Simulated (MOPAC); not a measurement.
**PM6 run of C2H10N2Si (SMILES CN[SiH2]NC)**

What is the adiabatic ionisation energy of C2H10N2Si at PM6? 

The results are computed with MOPAC 23.2.5.

6 further runs of the same task are left out: 1 that didn't finish, 5 set aside as unsound or not needed.

### 1 The system as given

C2H10N2Si: 15 atoms, total charge 0, spin state singlet. As SMILES, `CN[SiH2]NC`. All atoms were displaced at random from a relaxed shape. The run starts from this shape.

Bond lengths: C1–N2 1.443 Å, N2–Si3 1.715 Å, Si3–N4 1.709 Å, N4–C5 1.447 Å, C1–H6 1.074 Å, C1–H7 1.114 Å, C1–H8 1.115 Å, N2–H9 1.012 Å, Si3–H10 1.484 Å, Si3–H11 1.504 Å, N4–H12 1.025 Å, C5–H13 1.097 Å, C5–H14 1.108 Å, C5–H15 1.111 Å. Some angles: C1–N2–Si3 126.7°, N2–Si3–N4 108.8°, Si3–N4–C5 125.6°, C1–N2–H9 113.4°, Si3–N2–H9 117.5°, N2–C1–H6 111.8°, N2–C1–H7 107.8°, N2–C1–H8 114.2°, N2–Si3–H10 103.0°, N2–Si3–H11 118.0°.

### 2 A geometry optimisation at PM6

Input file mol.mop:

```
PM6 EF GNORM=0.02 BONDS DISP MULLIK CYCLES=300 CHARGE=0 AUX(PRECISION=6) THREADS=1
C2H10N2Si optimise

C     -0.245546     2.065514    -1.272495
N      0.074831     0.682443    -1.016124
Si    -0.921816    -0.472290    -0.232402
N      0.074831    -1.586829     0.595888
C      1.035344    -1.253576     1.625214
H      0.602678     2.706072    -1.121342
H     -1.045883     2.368521    -0.559139
H     -0.672687     2.254909    -2.284407
H      0.833747     0.332846    -1.587876
H     -1.817712     0.370651     0.598295
H     -1.763835    -1.375898    -1.090259
H     -0.201055    -2.573687     0.588194
H      1.335467    -0.206096     1.498354
H      1.939657    -1.888799     1.550212
H      0.640425    -1.365189     2.657103
```

Run with:

```
$ mopac mol.mop
```

mol.out:

```text
MOPAC v23.2.5
PM6 CALCULATION RESULTS
[...]
 *  GNORM      - EXIT WHEN GRADIENT NORM DROPS BELOW 0.020
[...]
           Empirical Formula: C2 H10 N2 Si  =    15 atoms
      MOLECULAR POINT GROUP   :   C1
[...]
 CYCLE:     1 TIME:   0.008 TIME LEFT:  2.00D  GRAD.:    79.012 HEAT: -26.67711
[...]
 CYCLE:   129 TIME:   0.008 TIME LEFT:  2.00D  GRAD.:     0.036 HEAT: -34.20955
[...]
     SCF FIELD WAS ACHIEVED
[...]
                              SUM =        -34.20955 KCAL/MOL = FINAL HEAT OF FORMATION
          TOTAL ENERGY            =       -814.56397 EV
          ELECTRONIC ENERGY       =      -3179.16127 EV
          CORE-CORE REPULSION     =       2364.59730 EV
          COSMO AREA              =        141.71 SQUARE ANGSTROMS
          COSMO VOLUME            =        133.24 CUBIC ANGSTROMS
          GRADIENT NORM           =          0.03627          =       0.00936 PER ATOM
          IONIZATION POTENTIAL    =          8.884451 EV
          HOMO LUMO ENERGIES (EV) =         -8.884  1.130
          NO. OF FILLED LEVELS    =         16
          MOLECULAR WEIGHT        =         90.1999         POINT GROUP:  Cs
[...]
                             CARTESIAN COORDINATES
   1    C        0.086582538     1.972600609    -1.120975267
   2    N       -0.408208421     0.612783248    -1.431321779
   3   Si       -0.942215734    -0.562242453    -0.294188117
   4    N        0.159880807    -1.508972378     0.626761002
   5    C        0.906959071    -1.066447845     1.825325083
   6    H        1.175527546     2.056703073    -1.282070668
   7    H       -0.119307218     2.246861574    -0.070495610
   8    H       -0.415634410     2.724795141    -1.755335629
   9    H       -0.255218456     0.382475379    -2.413578917
  10    H       -1.793153559     0.139225878     0.663245184
  11    H       -1.653241971    -1.546652008    -1.112055992
  12    H        0.490915867    -2.418476663     0.303575591
  13    H        0.516188630    -0.108291499     2.213085951
[...]
              NET ATOMIC CHARGES AND DIPOLE CONTRIBUTIONS
  ATOM NO.   TYPE          CHARGE      No. of ELECS.   s-Pop       p-Pop       d-Pop
    1          C          -0.283909        4.2839     1.08126     3.20265
    2          N          -0.469836        5.4698     1.49455     3.97529
    3         Si           0.163673        3.8363     1.11434     1.63587     1.08612
    4          N          -0.469840        5.4698     1.49461     3.97523
    5          C          -0.283992        4.2840     1.08128     3.20271
    6          H           0.130753        0.8692     0.86925
    7          H           0.151383        0.8486     0.84862
    8          H           0.137377        0.8626     0.86262
    9          H           0.239816        0.7602     0.76018
   10          H           0.010913        0.9891     0.98909
   11          H           0.014273        0.9857     0.98573
   12          H           0.239870        0.7601     0.76013
[...]
 DIPOLE           X         Y         Z       TOTAL
 POINT-CHG.     1.061     0.771     0.497     1.403
 HYBRID         1.557     0.013    -0.416     1.611
 SUM            2.618     0.783     0.081     2.734
[...]
 * JOB ENDED NORMALLY *
[...]
```

Wall time 0.8 s (1 thread of Intel Xeon Platinum 8259CL at 2.50GHz (Skylake/Cascade Lake), shared host).

The path in brief:

```tsv
step	energy from the first frame kept (eV)	largest force (eV/Å)
0	0.0000	1.5913
6	-0.2208	0.6415
12	-0.2488	0.2275
18	-0.2565	0.0826
24	-0.2651	0.0584
30	-0.2703	0.0875
36	-0.2813	0.1034
42	-0.2936	0.1894
48	-0.3012	0.0747
54	-0.3072	0.0599
60	-0.3118	0.0550
66	-0.3162	0.0370
72	-0.3167	0.0712
78	-0.3196	0.0921
84	-0.3235	0.1175
90	-0.3241	0.0179
96	-0.3252	0.0173
102	-0.3259	0.0163
108	-0.3266	0.0183
114	-0.3266	0.0016
120	-0.3266	0.0010
126	-0.3267	0.0005
128	-0.3266	0.0006
```

After the run. Bond lengths: C1–N2 1.480 Å, N2–Si3 1.720 Å, Si3–N4 1.720 Å, N4–C5 1.480 Å, C1–H6 1.104 Å, C1–H7 1.105 Å, C1–H8 1.105 Å, N2–H9 1.020 Å, Si3–H10 1.460 Å, Si3–H11 1.464 Å, N4–H12 1.020 Å, C5–H13 1.105 Å, C5–H14 1.104 Å, C5–H15 1.105 Å. Some angles: C1–N2–Si3 126.4°, N2–Si3–N4 122.1°, Si3–N4–C5 126.3°, C1–N2–H9 111.0°, Si3–N2–H9 121.9°, N2–C1–H6 111.7°, N2–C1–H7 111.4°, N2–C1–H8 110.7°, N2–Si3–H10 106.6°, N2–Si3–H11 103.9°.

### 3 The doublet cation: a structure relaxation at PM6

Input file input.mop:

```
PM6 CHARGE=1 UHF DOUBLET CYCLES=300 GNORM=0.05 DISP AUX(PRECISION=6) THREADS=1
PM6 optimise

C 0.086583 1 1.972601 1 -1.120975 1
N -0.408208 1 0.612783 1 -1.431322 1
Si -0.942216 1 -0.562242 1 -0.294188 1
N 0.159881 1 -1.508972 1 0.626761 1
C 0.906959 1 -1.066448 1 1.825325 1
H 1.175528 1 2.056703 1 -1.282071 1
H -0.119307 1 2.246862 1 -0.070496 1
H -0.415634 1 2.724795 1 -1.755336 1
H -0.255218 1 0.382475 1 -2.413579 1
H -1.793154 1 0.139226 1 0.663245 1
H -1.653242 1 -1.546652 1 -1.112056 1
H 0.490916 1 -2.418477 1 0.303576 1
H 0.516189 1 -0.108291 1 2.213086 1
H 1.980416 1 -0.927397 1 1.608081 1
H 0.812304 1 -1.806870 1 2.639689 1
```

Run with:

```
$ mopac input.mop
```

input.out:

```text
MOPAC v23.2.5
PM6 CALCULATION RESULTS
[...]
 *  GNORM      - EXIT WHEN GRADIENT NORM DROPS BELOW 0.050
[...]
           Empirical Formula: C2 H10 N2 Si  =    15 atoms
      MOLECULAR POINT GROUP   :   Cs
[...]
 CYCLE:     1 TIME:   0.012 TIME LEFT:  2.00D  GRAD.:   102.090 HEAT:  158.3019
[...]
 CYCLE:   123 TIME:   0.008 TIME LEFT:  2.00D  GRAD.:     0.047 HEAT:  144.9179
[...]
     SCF FIELD WAS ACHIEVED
[...]
                              SUM =        144.91793 KCAL/MOL = FINAL HEAT OF FORMATION
          TOTAL ENERGY            =       -806.79155 EV
          ELECTRONIC ENERGY       =      -3167.45273 EV
          CORE-CORE REPULSION     =       2360.66118 EV
          COSMO AREA              =        143.28 SQUARE ANGSTROMS
          COSMO VOLUME            =        135.23 CUBIC ANGSTROMS
          GRADIENT NORM           =          0.04739          =       0.01224 PER ATOM
          IONIZATION POTENTIAL    =         13.900052 EV
          ALPHA SOMO LUMO (EV)    =        -13.900 -4.182
          BETA  SOMO LUMO (EV)    =        -13.906 -6.435
          NO. OF ALPHA ELECTRONS  =         16
          NO. OF BETA  ELECTRONS  =         15
          MOLECULAR WEIGHT        =         90.1999         POINT GROUP:  C1
[...]
                             CARTESIAN COORDINATES
   1    C        0.420697929     1.719618777    -1.264836509
   2    N       -0.721132741     0.848907884    -1.275872014
   3   Si       -0.963721843    -0.762648455    -0.333592676
   4    N        0.360838306    -1.311706248     0.581788352
   5    C        0.684865807    -0.942471204     1.983804209
   6    H        0.983940900     1.670845457    -2.236729731
   7    H        1.158937458     1.478480496    -0.466517814
   8    H        0.150922290     2.799659500    -1.155579030
   9    H       -1.485614139     1.178761057    -1.889090484
  10    H       -2.111512872    -0.319381878     0.453878752
  11    H       -1.178728249    -1.621050675    -1.496595544
  12    H        1.040311714    -2.000870166     0.226068254
  13    H       -0.051834852    -0.241489854     2.417034183
[...]
              NET ATOMIC CHARGES AND DIPOLE CONTRIBUTIONS
  ATOM NO.   TYPE          CHARGE      No. of ELECS.   s-Pop       p-Pop       d-Pop
    1          C          -0.434946        4.4349     1.09819     3.33675
    2          N          -0.065025        5.0650     1.53485     3.53018
    3         Si           0.570484        3.4295     1.10806     1.49615     0.82530
    4          N          -0.501457        5.5015     1.49426     4.00719
    5          C          -0.302376        4.3024     1.08674     3.21563
    6          H           0.237478        0.7625     0.76252
    7          H           0.216790        0.7832     0.78321
    8          H           0.225401        0.7746     0.77460
    9          H           0.262085        0.7379     0.73791
   10          H           0.008132        0.9919     0.99187
   11          H           0.013712        0.9863     0.98629
   12          H           0.272733        0.7273     0.72727
[...]
 DIPOLE           X         Y         Z       TOTAL
 POINT-CHG.    -0.553     2.670    -2.407     3.637
 HYBRID         0.727     0.406    -0.186     0.853
 SUM            0.174     3.076    -2.593     4.027
[...]
                    (S**2)  =    0.762095
[...]
 * JOB ENDED NORMALLY *
[...]
```

Run time: 1.3 s. Hardware: 1 thread of Intel Xeon Platinum 8259CL at 2.50GHz (Skylake/Cascade Lake), shared host.

The path in brief:

```tsv
step	energy from the first frame kept (eV)	largest force (eV/Å)
0	0.0000	2.9740
5	-0.4686	0.9565
10	-0.5042	0.2143
15	-0.5097	0.0471
20	-0.5109	0.0328
25	-0.5118	0.0158
30	-0.5121	0.0225
35	-0.5123	0.0087
40	-0.5123	0.0415
45	-0.5124	0.0753
50	-0.5141	0.0411
55	-0.5160	0.0417
60	-0.5311	0.2132
65	-0.5457	0.0749
70	-0.5532	0.1055
75	-0.5612	0.1176
80	-0.5686	0.1051
85	-0.5714	0.0675
90	-0.5740	0.0445
95	-0.5770	0.0846
100	-0.5789	0.0490
105	-0.5799	0.0272
110	-0.5804	0.0049
115	-0.5804	0.0011
120	-0.5804	0.0052
122	-0.5804	0.0011
```

After the run. Bond lengths: C1–N2 1.436 Å, N2–Si3 1.883 Å, Si3–N4 1.701 Å, N4–C5 1.486 Å, C1–H6 1.124 Å, C1–H7 1.114 Å, C1–H8 1.119 Å, N2–H9 1.034 Å, Si3–H10 1.461 Å, Si3–H11 1.461 Å, N4–H12 1.031 Å, C5–H13 1.105 Å, C5–H14 1.106 Å, C5–H15 1.110 Å. Some angles: C1–N2–Si3 128.1°, N2–Si3–N4 116.4°, Si3–N4–C5 126.7°, C1–N2–H9 113.5°, Si3–N2–H9 118.3°, N2–C1–H6 111.4°, N2–C1–H7 113.7°, N2–C1–H8 113.2°, N2–Si3–H10 96.4°, N2–Si3–H11 97.1°.

### 4 What came out

At PM6:

```
                                                               quantity           value
                                    run 1, PM6: total energy at the end    -29.93467 Eh
                                              run 1, PM6: dipole moment          2.73 D
                                                run 1, PM6: HOMO energy        -8.88 eV
                                                run 1, PM6: LUMO energy         1.13 eV
                                              run 1, PM6: HOMO–LUMO gap        10.01 eV
                                          run 1, PM6: heat of formation  -34.2 kcal/mol
                                doublet cation: total energy at the end    -29.64904 Eh
                             doublet cation: HOMO energy (over α and β)       -13.90 eV
                             doublet cation: LUMO energy (over α and β)        -6.43 eV
                                      doublet cation: heat of formation  144.9 kcal/mol
                                                   doublet cation: ⟨S²⟩           0.762
adiabatic ionisation energy (to the doublet cation, no zero-point term)        7.768 eV
```

In words: The adiabatic ionisation energy (to the doublet cation, no zero-point term) is 7.77 eV (179 kcal/mol). The optimisation (run 1, PM6) took 128 steps and changed the energy by -0.327 eV. The optimisation (doublet cation) took 122 steps and changed the energy by -0.580 eV.
